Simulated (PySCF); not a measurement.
# C4H4CoN4 (+2): ligand-field states

Wanted: ligand-field states for C4H4CoN4 (+2).

Computed with PySCF 2.14.0 and routines of our own; the level stands in each step. Atoms count from 0.

## 1. The starting structure

13 atoms, charge 2, states of the metal's open shell are computed; geometry from: model geometry, bond lengths from ionic radii.

## 2. Ligand-field states: state-averaged CASSCF

Job settings and geometry (Å):

```
{"job": {"kind": "lf", "basis": {"metal": "x2c-TZVPall", "ligand": "x2c-SVPall"}, "nevpt": true}, "charge": 2, "metal": "Co", "open_shell": "d7"}
Co     0.000000     0.000000     0.000000
N      1.180681     1.180681     1.180682
C      1.844634     1.844634     1.844635
H      2.468172     2.468172     2.468173
N     -1.180681    -1.180681     1.180682
C     -1.844634    -1.844634     1.844635
H     -2.468172    -2.468172     2.468173
N     -1.180681     1.180681    -1.180682
C     -1.844634     1.844634    -1.844635
H     -2.468172     2.468172    -2.468173
N      1.180681    -1.180681    -1.180682
C      1.844634    -1.844634    -1.844635
H      2.468172    -2.468172    -2.468173
```

With the program's defaults for keys left out, this is: state-averaged CASSCF of the metal d shell, SC-NEVPT2 on the averaged canonical orbitals, state-interaction spin-orbit coupling.

Run with:

```console
> OMP_NUM_THREADS=1 python lf_run.py task.json out
```

This one command runs all jobs of the session in turn.

Log:

```text
basis functions 180, electrons 81, active (7e, 5o)
stage 1: DIIS on the effective Fock matrix, level shift 0.30
cycle   1  E = -1761.9305119751  dE = -1.762e+03  max|g| = 6.361e-01
cycle   2  E = -1761.8562419481  dE =  7.427e-02  max|g| = 9.744e-01
cycle   3  E = -1761.6214264221  dE =  2.348e-01  max|g| = 1.581e+00
cycle   4  E = -1762.5983960739  dE = -9.770e-01  max|g| = 3.445e-01
cycle   5  E = -1762.6881680651  dE = -8.977e-02  max|g| = 1.709e-01
cycle   6  E = -1762.7487373350  dE = -6.057e-02  max|g| = 2.847e-02
cycle   7  E = -1762.7408074813  dE =  7.930e-03  max|g| = 7.661e-02
cycle   8  E = -1762.7301000457  dE =  1.071e-02  max|g| = 1.180e-01
cycle   9  E = -1762.7174881657  dE =  1.261e-02  max|g| = 1.417e-01
cycle  10  E = -1762.6824617943  dE =  3.503e-02  max|g| = 1.759e-01
cycle  11  E = -1762.6941187964  dE = -1.166e-02  max|g| = 1.339e-01
cycle  12  E = -1762.6808627865  dE =  1.326e-02  max|g| = 1.679e-01
cycle  13  E = -1762.6225745618  dE =  5.829e-02  max|g| = 2.514e-01
cycle  14  E = -1762.5140332866  dE =  1.085e-01  max|g| = 3.563e-01
cycle  15  E = -1762.2710292379  dE =  2.430e-01  max|g| = 4.830e-01
stage 2: quasi-Newton rotations from the point of smallest gradient
cycle  17  E = -1762.7525912553  dE = -3.854e-03  max|g| = 8.936e-03
cycle  18  E = -1762.7527823039  dE = -1.910e-04  max|g| = 5.789e-03
cycle  19  E = -1762.7528326064  dE = -5.030e-05  max|g| = 1.870e-03
cycle  20  E = -1762.7528374074  dE = -4.801e-06  max|g| = 2.092e-04
cycle  21  E = -1762.7528375701  dE = -1.627e-07  max|g| = 8.502e-05
cycle  22  E = -1762.7528375840  dE = -1.393e-08  max|g| = 6.374e-05
cycle  23  E = -1762.7528375854  dE = -1.366e-09  max|g| = 2.396e-05
cycle  24  E = -1762.7528375857  dE = -3.831e-10  max|g| = 7.048e-07
converged average energy = -1762.7528375857

 mult deg   label        CASSCF/cm-1   NEVPT2/cm-1
   4   1   4A2                 0.0           0.0
   4   3   4T2              3671.4        4563.4
   4   3   4T1              6409.7        7907.9
   2   2   2E              20367.8       19056.9
   2   3   2T1             20633.7       19411.0
   4   3   4T1             22341.4       20435.3
   2   1   2A1             21492.2       21012.8
   2   3   2T2             22717.6       22278.2
   2   3   2T1             26668.6       24864.1
   2   3   2T2             26938.6       25352.0
   2   2   2E              28437.5       27037.9
   2   3   2T1             29445.1       27795.3
   2   3   2T1             30133.1       29620.2
   2   3   2T2             31591.6       30255.6
   2   2   2E              33445.4       33132.2
   2   1   2A2             45246.4       40719.6
   2   3   2T2             46051.8       41603.6
   2   3   2T1             46893.0       42840.1
   2   2   2E              69967.0       61909.6
   2   3   2T2             70796.3       63153.6

spin-orbit levels / cm-1
      0.00  x4  4A2 0.98
   4385.00  x4  4T2 0.96 4T1 0.04
   4506.63  x2  4T2 0.99
   4752.82  x4  4T2 0.96
   4854.82  x2  4T2 0.99
   7383.55  x2  4T1 0.99
   7822.59  x4  4T1 0.97
   8398.62  x2  4T1 0.99
   8488.80  x4  4T1 0.97 4T2 0.03
  18953.35  x4  2E 0.76 2T1 0.23
  19205.72  x2  2T1 0.92 2A1 0.07
  19731.82  x4  2T1 0.72 2E 0.22 4T1 0.04
  20275.22  x4  4T1 0.99
  20275.43  x2  4T1 1.00
  20592.44  x4  4T1 0.93 2T1 0.04
  20895.63  x2  4T1 0.94 2A1 0.05
  21276.29  x2  2A1 0.87 2T1 0.07 4T1 0.05
  22158.72  x4  2T2 0.98
  22716.91  x2  2T2 1.00
  24741.26  x4  2T1 0.91 2T2 0.06
```

Wall time 15 s (1 thread of Arm Neoverse V2, shared host); peak memory 0.44 GiB.

In short:

```tsv
quantity	value
spin-orbit constant ζ	512 cm⁻¹
```

Powder susceptibility:

```tsv
T (K)	χT (cm³ K/mol)	μ(eff)
2	2.416	4.40
5	2.418	4.40
10	2.420	4.40
20	2.424	4.40
30	2.428	4.41
50	2.436	4.41
75	2.446	4.42
100	2.457	4.43
150	2.478	4.45
200	2.498	4.47
250	2.519	4.49
300	2.540	4.51
```

Orbitals, density, ELF and potential are computed afterwards from the orbital file.

The spin density lies nearest to Co0 96 %.

## 3. Ligand-field states: state-averaged CASSCF (bond length × 0.92)

Job settings and geometry (Å):

```
{"job": {"kind": "lf", "basis": {"metal": "x2c-TZVPall", "ligand": "x2c-SVPall"}, "nevpt": true, "reuse": true}, "charge": 2, "metal": "Co", "open_shell": "d7"}
Co     0.000000     0.000000     0.000000
N      1.086227     1.086227     1.086227
C      1.750179     1.750179     1.750180
H      2.373718     2.373718     2.373719
N     -1.086227    -1.086227     1.086227
C     -1.750179    -1.750179     1.750180
H     -2.373718    -2.373718     2.373719
N     -1.086227     1.086227    -1.086227
C     -1.750179     1.750179    -1.750180
H     -2.373718     2.373718    -2.373719
N      1.086227    -1.086227    -1.086227
C      1.750179    -1.750179    -1.750180
H      2.373718    -2.373718    -2.373719
```

With the program's defaults for keys left out, this is: state-averaged CASSCF of the metal d shell, SC-NEVPT2 on the averaged canonical orbitals, state-interaction spin-orbit coupling.

Log:

```text
basis functions 180, electrons 81, active (7e, 5o)
start from the orbitals of the previous structure
stage 1: DIIS on the effective Fock matrix, level shift 0.30
cycle   1  E = -1759.2043727507  dE = -1.759e+03  max|g| = 8.907e+00
cycle   2  E = -1762.5354389993  dE = -3.331e+00  max|g| = 6.207e-01
cycle   3  E = -1762.6583394088  dE = -1.229e-01  max|g| = 2.226e-01
cycle   4  E = -1762.7035253285  dE = -4.519e-02  max|g| = 6.078e-02
cycle   5  E = -1762.6965498313  dE =  6.975e-03  max|g| = 6.952e-02
cycle   6  E = -1762.7037482764  dE = -7.198e-03  max|g| = 3.429e-02
cycle   7  E = -1762.7060613282  dE = -2.313e-03  max|g| = 1.518e-02
cycle   8  E = -1762.7063762752  dE = -3.149e-04  max|g| = 6.867e-03
cycle   9  E = -1762.7063520537  dE =  2.422e-05  max|g| = 7.740e-03
cycle  10  E = -1762.7063447337  dE =  7.320e-06  max|g| = 8.558e-03
cycle  11  E = -1762.7063409012  dE =  3.832e-06  max|g| = 8.744e-03
cycle  12  E = -1762.7063384629  dE =  2.438e-06  max|g| = 8.859e-03
cycle  13  E = -1762.7063442496  dE = -5.787e-06  max|g| = 8.637e-03
cycle  14  E = -1762.7063537423  dE = -9.493e-06  max|g| = 8.234e-03
cycle  15  E = -1762.7063294946  dE =  2.425e-05  max|g| = 9.187e-03
cycle  16  E = -1762.7062870164  dE =  4.248e-05  max|g| = 1.062e-02
cycle  17  E = -1762.7062059744  dE =  8.104e-05  max|g| = 1.284e-02
cycle  18  E = -1762.7060668530  dE =  1.391e-04  max|g| = 1.583e-02
cycle  19  E = -1762.7058330736  dE =  2.338e-04  max|g| = 1.980e-02
cycle  20  E = -1762.7052214527  dE =  6.116e-04  max|g| = 2.734e-02
cycle  21  E = -1762.7042620999  dE =  9.594e-04  max|g| = 3.602e-02
stage 2: quasi-Newton rotations from the point of smallest gradient
cycle  23  E = -1762.7064537894  dE = -7.751e-05  max|g| = 1.290e-03
cycle  24  E = -1762.7064550208  dE = -1.231e-06  max|g| = 1.448e-03
cycle  25  E = -1762.7064559391  dE = -9.183e-07  max|g| = 9.780e-05
cycle  26  E = -1762.7064559538  dE = -1.470e-08  max|g| = 2.213e-05
cycle  27  E = -1762.7064559555  dE = -1.629e-09  max|g| = 9.080e-06
converged average energy = -1762.7064559555

 mult deg   label        CASSCF/cm-1   NEVPT2/cm-1
   4   1   4A2                 0.0           0.0
   4   3   4T2              5606.3        6936.2
   4   3   4T1              9645.3       11784.5
   2   2   2E              20368.3       18832.9
   2   3   2T1             20458.5       18896.7
   2   1   2A1             22599.2       22553.1
   4   3   4T1             24156.1       22732.9
   2   3   2T2             24300.4       23930.6
   2   3   2T2             27418.0       25949.4
   2   3   2T1             27760.2       26506.4
   2   2   2E              29415.9       28208.8
   2   3   2T1             31502.3       30189.8
   2   3   2T1             32901.3       33396.2
   2   3   2T2             34339.2       33945.7
   2   2   2E              37608.2       38626.4
   2   1   2A2             45432.0       41046.2
   2   3   2T2             46756.2       42383.6
   2   3   2T1             48426.7       44902.7
   2   2   2E              70071.5       62033.2
   2   3   2T2             71657.8       64281.2

spin-orbit levels / cm-1
      0.00  x4  4A2 0.99
   6765.82  x4  4T2 0.98
   6859.76  x2  4T2 0.99
   7078.15  x4  4T2 0.98
   7190.76  x2  4T2 1.00
  11233.21  x2  4T1 0.99
  11636.98  x4  4T1 0.98
  12208.55  x2  4T1 0.99
  12272.12  x4  4T1 0.98
  18688.33  x4  2E 0.63 2T1 0.36
  18718.76  x2  2T1 0.98
  19250.78  x4  2T1 0.63 2E 0.36
  22542.40  x4  4T1 0.99
  22546.99  x2  4T1 0.99
  22685.08  x2  2A1 0.92 4T1 0.06
  22829.67  x4  4T1 0.96
  23186.22  x2  4T1 0.93 2A1 0.05
  23829.17  x4  2T2 0.98
  24247.49  x2  2T2 0.99
  25822.55  x2  2T2 0.99
```

It took 13 s on 1 thread of Arm Neoverse V2, shared host; peak memory 0.44 GiB.

Key values:

```tsv
quantity	value
spin-orbit constant ζ	501 cm⁻¹
```

Powder susceptibility:

```tsv
T (K)	χT (cm³ K/mol)	μ(eff)
2	2.220	4.21
20	2.224	4.22
100	2.245	4.24
300	2.297	4.29
```

## 4. Ligand-field states: state-averaged CASSCF (bond length × 0.96)

Job settings and geometry (Å):

```
{"job": {"kind": "lf", "basis": {"metal": "x2c-TZVPall", "ligand": "x2c-SVPall"}, "nevpt": true, "reuse": true}, "charge": 2, "metal": "Co", "open_shell": "d7"}
Co     0.000000     0.000000     0.000000
N      1.133454     1.133454     1.133454
C      1.797407     1.797407     1.797407
H      2.420945     2.420945     2.420946
N     -1.133454    -1.133454     1.133454
C     -1.797407    -1.797407     1.797407
H     -2.420945    -2.420945     2.420946
N     -1.133454     1.133454    -1.133454
C     -1.797407     1.797407    -1.797407
H     -2.420945     2.420945    -2.420946
N      1.133454    -1.133454    -1.133454
C      1.797407    -1.797407    -1.797407
H      2.420945    -2.420945    -2.420946
```

With the program's defaults for keys left out, this is: state-averaged CASSCF of the metal d shell, SC-NEVPT2 on the averaged canonical orbitals, state-interaction spin-orbit coupling.

Log:

```text
basis functions 180, electrons 81, active (7e, 5o)
start from the orbitals of the previous structure
stage 1: DIIS on the effective Fock matrix, level shift 0.30
cycle   1  E = -1761.5782830943  dE = -1.762e+03  max|g| = 5.675e+00
cycle   2  E = -1762.6926501147  dE = -1.114e+00  max|g| = 4.404e-01
cycle   3  E = -1762.7328406021  dE = -4.019e-02  max|g| = 7.892e-02
cycle   4  E = -1762.7362989411  dE = -3.458e-03  max|g| = 4.530e-02
cycle   5  E = -1762.7375510394  dE = -1.252e-03  max|g| = 4.685e-03
cycle   6  E = -1762.7373371553  dE =  2.139e-04  max|g| = 1.022e-02
cycle   7  E = -1762.7372841957  dE =  5.296e-05  max|g| = 1.135e-02
cycle   8  E = -1762.7373742283  dE = -9.003e-05  max|g| = 9.603e-03
cycle   9  E = -1762.7374915958  dE = -1.174e-04  max|g| = 7.717e-03
cycle  10  E = -1762.7374519680  dE =  3.963e-05  max|g| = 1.025e-02
cycle  11  E = -1762.7373644798  dE =  8.749e-05  max|g| = 1.194e-02
cycle  12  E = -1762.7372142297  dE =  1.503e-04  max|g| = 1.465e-02
cycle  13  E = -1762.7369186537  dE =  2.956e-04  max|g| = 1.884e-02
cycle  14  E = -1762.7363770717  dE =  5.416e-04  max|g| = 2.497e-02
cycle  15  E = -1762.7353766785  dE =  1.000e-03  max|g| = 3.400e-02
stage 2: quasi-Newton rotations from the point of smallest gradient
cycle  17  E = -1762.7376979725  dE = -1.469e-04  max|g| = 1.469e-03
cycle  18  E = -1762.7377057902  dE = -7.818e-06  max|g| = 2.696e-04
cycle  19  E = -1762.7377061271  dE = -3.369e-07  max|g| = 7.170e-05
cycle  20  E = -1762.7377061529  dE = -2.575e-08  max|g| = 5.948e-05
cycle  21  E = -1762.7377061542  dE = -1.340e-09  max|g| = 4.769e-05
cycle  22  E = -1762.7377061550  dE = -7.972e-10  max|g| = 1.899e-06
converged average energy = -1762.7377061550

 mult deg   label        CASSCF/cm-1   NEVPT2/cm-1
   4   1   4A2                 0.0           0.0
   4   3   4T2              4539.1        5622.6
   4   3   4T1              7872.3        9661.6
   2   2   2E              20406.3       19002.1
   2   3   2T1             20632.1       19264.1
   4   3   4T1             23159.8       21450.4
   2   1   2A1             22012.5       21722.4
   2   3   2T2             23478.2       23116.3
   2   3   2T1             27150.5       25595.6
   2   3   2T2             27172.7       25597.9
   2   2   2E              28918.2       27582.0
   2   3   2T1             30395.2       28884.3
   2   3   2T1             31371.8       31314.7
   2   3   2T2             32808.8       31896.4
   2   2   2E              35301.1       35610.9
   2   1   2A2             45377.8       40908.0
   2   3   2T2             46411.5       41998.9
   2   3   2T1             47587.7       43750.9
   2   2   2E              70054.6       61986.1
   2   3   2T2             71200.4       63658.2

spin-orbit levels / cm-1
      0.00  x4  4A2 0.99
   5448.30  x4  4T2 0.97
   5554.92  x2  4T2 0.99
   5786.78  x4  4T2 0.97
   5895.39  x2  4T2 1.00
   9119.86  x2  4T1 0.99
   9543.04  x4  4T1 0.98
  10119.73  x2  4T1 0.99
  10195.34  x4  4T1 0.98
  18890.18  x4  2E 0.73 2T1 0.25
  19068.56  x2  2T1 0.96 2A1 0.03
  19591.02  x4  2T1 0.73 2E 0.25
  21272.99  x4  4T1 1.00
  21275.81  x2  4T1 1.00
  21572.60  x4  4T1 0.96
  21814.12  x2  4T1 0.54 2A1 0.44
  22007.47  x2  2A1 0.51 4T1 0.45
  22996.75  x4  2T2 0.98
  23504.53  x2  2T2 0.99
  25427.07  x4  2T1 0.80 2T2 0.18
```

Wall time 12 s (1 thread of Arm Neoverse V2, shared host); peak memory 0.45 GiB.

Key values:

```tsv
quantity	value
spin-orbit constant ζ	507 cm⁻¹
```

Powder susceptibility:

```tsv
T (K)	χT (cm³ K/mol)	μ(eff)
2	2.309	4.30
20	2.315	4.30
100	2.341	4.33
300	2.407	4.39
```

(Continued in part 2 of 2.)
